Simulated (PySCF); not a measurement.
# One shape, several levels: SiHBr (SMILES [SiH]Br)

Wanted: a comparison of 3 runs (BHLYP/6-31G**, BHLYP/cc-pVTZ) of SiHBr. Input form: a Python script.

The calculation is run with PySCF 2.14.0.

13 further runs of the same task are left out: 8 that didn't finish, 5 set aside as unsound or not needed.

**1. Starting point**

SiHBr has 3 atoms, charge 0, and is taken as a singlet. SMILES: `[SiH]Br`. The shape is that of a PBE0-D4/def2-TZVP optimisation.

Bond lengths: Si1–Br2 2.245 Å, Si1–H3 1.527 Å. Angles: Br2–Si1–H3 94.0°.

**2. Localised orbitals at BHLYP/6-31G(d,p) (spherical functions) (run 1)**

The input, start.xyz:

```xyz
3

Si    -0.624700     0.521900    -0.296100
Br     1.340900     0.401500     0.781400
H     -0.727100    -0.988300    -0.498600
```

The input, run.py:

```python
# [SiH]Br
import numpy
from pyscf import gto, dft, lo

mol = gto.M(
    atom='start.xyz',
    max_memory=1860,
    basis='6-31g**',
    verbose=3,
)

calc0 = dft.RKS(mol)
calc0.xc = 'bhandhlyp'
calc0.kernel()

e_final = calc0.e_tot
print('E(%s) = %.9f' % ('BHLYP', e_final))
occ = calc0.mo_coeff[:, 14:mol.nelec[0]]
loc = lo.PM(mol, occ).kernel()
r1 = numpy.einsum('xij,ip,jp->px', mol.intor('int1e_r'), loc, loc)
spread = numpy.einsum('ij,ip,jp->p', mol.intor('int1e_r2'), loc, loc) - (r1 ** 2).sum(1)
centres = r1 * 0.529177
print('orbital  centre (A)  spread (bohr^2)')
for i, (c, s) in enumerate(zip(centres, spread), 1):
    print('%3d %9.4f %9.4f %9.4f %9.4f' % (i, *c, s))
```

Command:

```console
OMP_NUM_THREADS=1 python run.py
```

Log:

```text
converged SCF energy = -2863.89835978377
E(BHLYP) = -2863.898359784
orbital  centre (A)  spread (bohr^2)
  1    1.3411    0.4015    0.7816    0.4285
  2    1.3410    0.4015    0.7815    0.4280
  3    1.3408    0.4016    0.7814    0.4281
  4    1.3409    0.4015    0.7813    0.4277
  5    1.3412    0.4016    0.7814    0.4281
  6    1.6588    0.3560    0.9532    3.2483
  7   -0.6976   -0.6273   -0.4474    3.7675
  8    0.6688    0.4416    0.4129    4.6477
  9    1.1768    0.4106    0.6913    6.3198
 10    1.3128    0.4272    0.7683    5.4320
 11   -0.9056    0.9816   -0.4074    5.1945
```

Run time: 3.3 s. Hardware: 1 thread of Arm Neoverse V1, shared host; peak memory 0.23 GiB.

**3. Localised orbitals at BHLYP/cc-pVTZ (run 2)**

The input, mol.xyz:

```xyz
3

Si    -0.624700     0.521900    -0.296100
Br     1.340900     0.401500     0.781400
H     -0.727100    -0.988300    -0.498600
```

The input, input.py:

```python
import numpy
from pyscf import gto, dft, lo

mol = gto.M(
    atom='mol.xyz',
    basis='cc-pvtz',
    verbose=3,
    max_memory=1860,
)

calc0 = dft.RKS(mol)
calc0.xc = 'bhandhlyp'
calc0.kernel()

energy = calc0.e_tot
print('E(%s) = %.9f' % ('BHLYP', energy))
occ = calc0.mo_coeff[:, 14:mol.nelec[0]]
loc = lo.PM(mol, occ).kernel()
r1 = numpy.einsum('xij,ip,jp->px', mol.intor('int1e_r'), loc, loc)
spread = numpy.einsum('ij,ip,jp->p', mol.intor('int1e_r2'), loc, loc) - (r1 ** 2).sum(1)
centres = r1 * 0.529177
print('orbital  centre (A)  spread (bohr^2)')
for i, (c, s) in enumerate(zip(centres, spread), 1):
    print('%3d %9.4f %9.4f %9.4f %9.4f' % (i, *c, s))
```

Command:

```console
OMP_NUM_THREADS=1 python input.py
```

Log:

```text
converged SCF energy = -2864.28611344133
E(BHLYP) = -2864.286113441
orbital  centre (A)  spread (bohr^2)
  1    1.3421    0.4015    0.7827    0.4269
  2    1.3412    0.4015    0.7817    0.4249
  3    1.3422    0.4011    0.7814    0.4253
  4    1.3409    0.4014    0.7821    0.4247
  5    1.3423    0.4014    0.7815    0.4262
  6    1.6592    0.3366    0.9514    3.2569
  7   -0.7006   -0.6384   -0.4501    3.7733
  8    0.6725    0.4394    0.4147    4.6497
  9    1.1656    0.4105    0.6851    6.2402
 10    1.2960    0.4518    0.7614    5.5214
 11   -0.9046    0.9743   -0.4075    5.2779
```

Run time: 6.3 s. Hardware: 1 thread of Arm Neoverse V1, shared host; peak memory 0.35 GiB.

**4. Localised orbitals at BHLYP/cc-pVTZ (Cartesian functions) (run 3)**

mol.xyz: that of step 3 with these lines changed.

```diff
@@ -1,3 +1,3 @@
 3
-
+BrHSi
 Si    -0.624700     0.521900    -0.296100
```

The input, run.py:

```python
# [SiH]Br
import numpy
from pyscf import gto, dft, lo

system = gto.M(
    atom='mol.xyz',
    verbose=3,
    cart=True,
    charge=0,
    basis='cc-pvtz',
    max_memory=1860,
)

mf = dft.RKS(system, xc='bhandhlyp')
mf.kernel()

e_final = mf.e_tot
print('E(%s) = %.9f' % ('BHLYP', e_final))
occ = mf.mo_coeff[:, 14:system.nelec[0]]
loc = lo.PM(system, occ).kernel()
r1 = numpy.einsum('xij,ip,jp->px', system.intor('int1e_r'), loc, loc)
spread = numpy.einsum('ij,ip,jp->p', system.intor('int1e_r2'), loc, loc) - (r1 ** 2).sum(1)
centres = r1 * 0.529177
print('orbital  centre (A)  spread (bohr^2)')
for i, (c, s) in enumerate(zip(centres, spread), 1):
    print('%3d %9.4f %9.4f %9.4f %9.4f' % (i, *c, s))
```

Command:

```console
OMP_NUM_THREADS=1 python run.py
```

Log:

```text
converged SCF energy = -2864.28707820761
E(BHLYP) = -2864.287078208
orbital  centre (A)  spread (bohr^2)
  1    1.3413    0.4015    0.7814    0.4266
  2    1.3411    0.4015    0.7820    0.4287
  3    1.3421    0.4017    0.7814    0.4253
  4    1.3409    0.4016    0.7820    0.4246
  5    1.3409    0.4019    0.7814    0.4339
  6    1.3923    0.4606    0.8148    3.4937
  7   -0.7006   -0.6367   -0.4500    3.7909
  8    0.9438    0.4190    0.5632    6.1973
  9    1.1654    0.4104    0.6856    6.2344
 10    1.2941    0.3469    0.7502    5.5117
 11   -0.9057    0.9731   -0.4083    5.3071
```

Run time: 7.2 s. Hardware: 1 thread of Arm Neoverse V1, shared host; peak memory 0.41 GiB.

**5. All runs side by side**

| run | level | Cartesian functions | energy (Eh) | dipole moment (D) | HOMO energy (eV) | LUMO energy (eV) | wall time |
| --- | --- | --- | --- | --- | --- | --- | --- |
| 1 | BHLYP/6-31G** (spherical functions) | no | -2863.898360 | 1.52 | -7.95 | -2.20 | 3.3 s |
| 2 | BHLYP/cc-pVTZ | no | -2864.286113 | 1.25 | -7.95 | -2.15 | 6.3 s |
| 3 | BHLYP/cc-pVTZ (Cartesian functions) | yes | -2864.287078 | 1.24 | -7.95 | -2.15 | 7.2 s |

**6. Results**

```
            quantity           value
 run 3: total energy  -2864.28708 Eh
run 3: dipole moment          1.24 D
  run 3: HOMO energy        -7.95 eV
  run 3: LUMO energy        -2.15 eV
run 3: HOMO–LUMO gap         5.80 eV
```

In words: The dipole moment (its size) runs from 1.24 D (BHLYP/cc-pVTZ) to 1.52 D (BHLYP/6-31G**). The HOMO–LUMO gap runs from 5.75 eV (BHLYP/6-31G**) to 5.80 eV (BHLYP/cc-pVTZ). All runs together took 17 s, the longest 7.2 s.
